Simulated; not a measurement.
# KMgH3: the cost of one run

Method: DFT PBE, scalar-relativistic, plane waves, PAW, unless a step names another level.

1 further run of the same task is left out (set aside as unsound or not needed).

**1. The structure to begin with**

The structure is cubic, space group Pm-3m (No. 221). Conventional cell: a = 4.024 Å, b = 4.024 Å, c = 4.024 Å, α = 90.00°, β = 90.00°, γ = 90.00°. K (site symmetry m-3m) has 12 H at 2.85 Å as nearest neighbours. Mg (site symmetry m-3m) is surrounded by 6 H at 2.01 Å. H (site symmetry 4/mmm) has 2 Mg at 2.01 Å and 4 K at 2.85 Å as nearest neighbours.

As a file:

```cif
data_structure
_symmetry_space_group_name_H-M 'Pm-3m'
_symmetry_Int_Tables_number 221
_cell_length_a 4.0239
_cell_length_b 4.0239
_cell_length_c 4.0239
_cell_angle_alpha 90.000
_cell_angle_beta 90.000
_cell_angle_gamma 90.000
_cell_volume 65.16
loop_
_atom_site_label
_atom_site_type_symbol
_atom_site_symmetry_multiplicity
_atom_site_Wyckoff_symbol
_atom_site_fract_x
_atom_site_fract_y
_atom_site_fract_z
_atom_site_occupancy
K1 K 1 a 0.00000 0.00000 0.00000 1
Mg1 Mg 1 b 0.50000 0.50000 0.50000 1
H1 H 3 c 0.00000 0.50000 0.50000 1
```

It is the end of an earlier relaxation with the same method, from a distorted copy of a database structure. At a tolerance of 0.02 Å it has space group Pm-3m (No. 221); it has 13.03 Å³/atom, an uncorrected energy of -0.26 eV/atom over the elements.

**2. Bands, states and charges**

Input file input.yaml:

```yaml
crystal:
  lattice:
    - [4.0239384083, 0.0, 0.0]
    - [0.0, 4.0239384083, 0.0]
    - [0.0, 0.0, 4.0239384083]
  atoms:
    - { symbol: K, position: [0.0, 0.0, 0.0] }
    - { symbol: Mg, position: [0.5, 0.5, 0.5] }
    - { symbol: H, position: [0.0, 0.5, 0.5] }
    - { symbol: H, position: [0.5, 0.0, 0.5] }
    - { symbol: H, position: [0.5, 0.5, 0.0] }
basis:
  ecutwfc: 420
kpoints:
  mp_grid: { grid: [8, 8, 8] }
  band_path:
    path:
      - [[0.0, 0.0, 0.0], [0.0, 0.5, 0.0], [0.5, 0.5, 0.0], [0.0, 0.0, 0.0], [0.5, 0.5, 0.5], [0.0, 0.5, 0.0]]
      - [[0.5, 0.5, 0.5], [0.5, 0.5, 0.0]]
    npoints: 14
hamiltonian:
  xc: pbe
scf:
  occupations: { method: gaussian, width: 0.02 }
  n_extra_bands: 12
output:
  forces: true
  stress: true
  eigenvalues: true
  populations: true
  dos: { projected: true, de: 0.02, nscf_kmesh: { grid: [12, 12, 12] } }
  bader: true
  write_density: true
  write_potential: true
  elf: true
  volumetric_format: npy
```

Command:

```console
$ dft run input.yaml --threads 1 --pin off --max-ram 2048MiB --backend cpu --events-out ev --progress --plain --runs-dir out
```

Q: Estimate wall time and peak memory on 1 thread of Intel Xeon 6975P-C (Granite Rapids), shared host.

About 28 s, with a peak of 0.4 GiB.
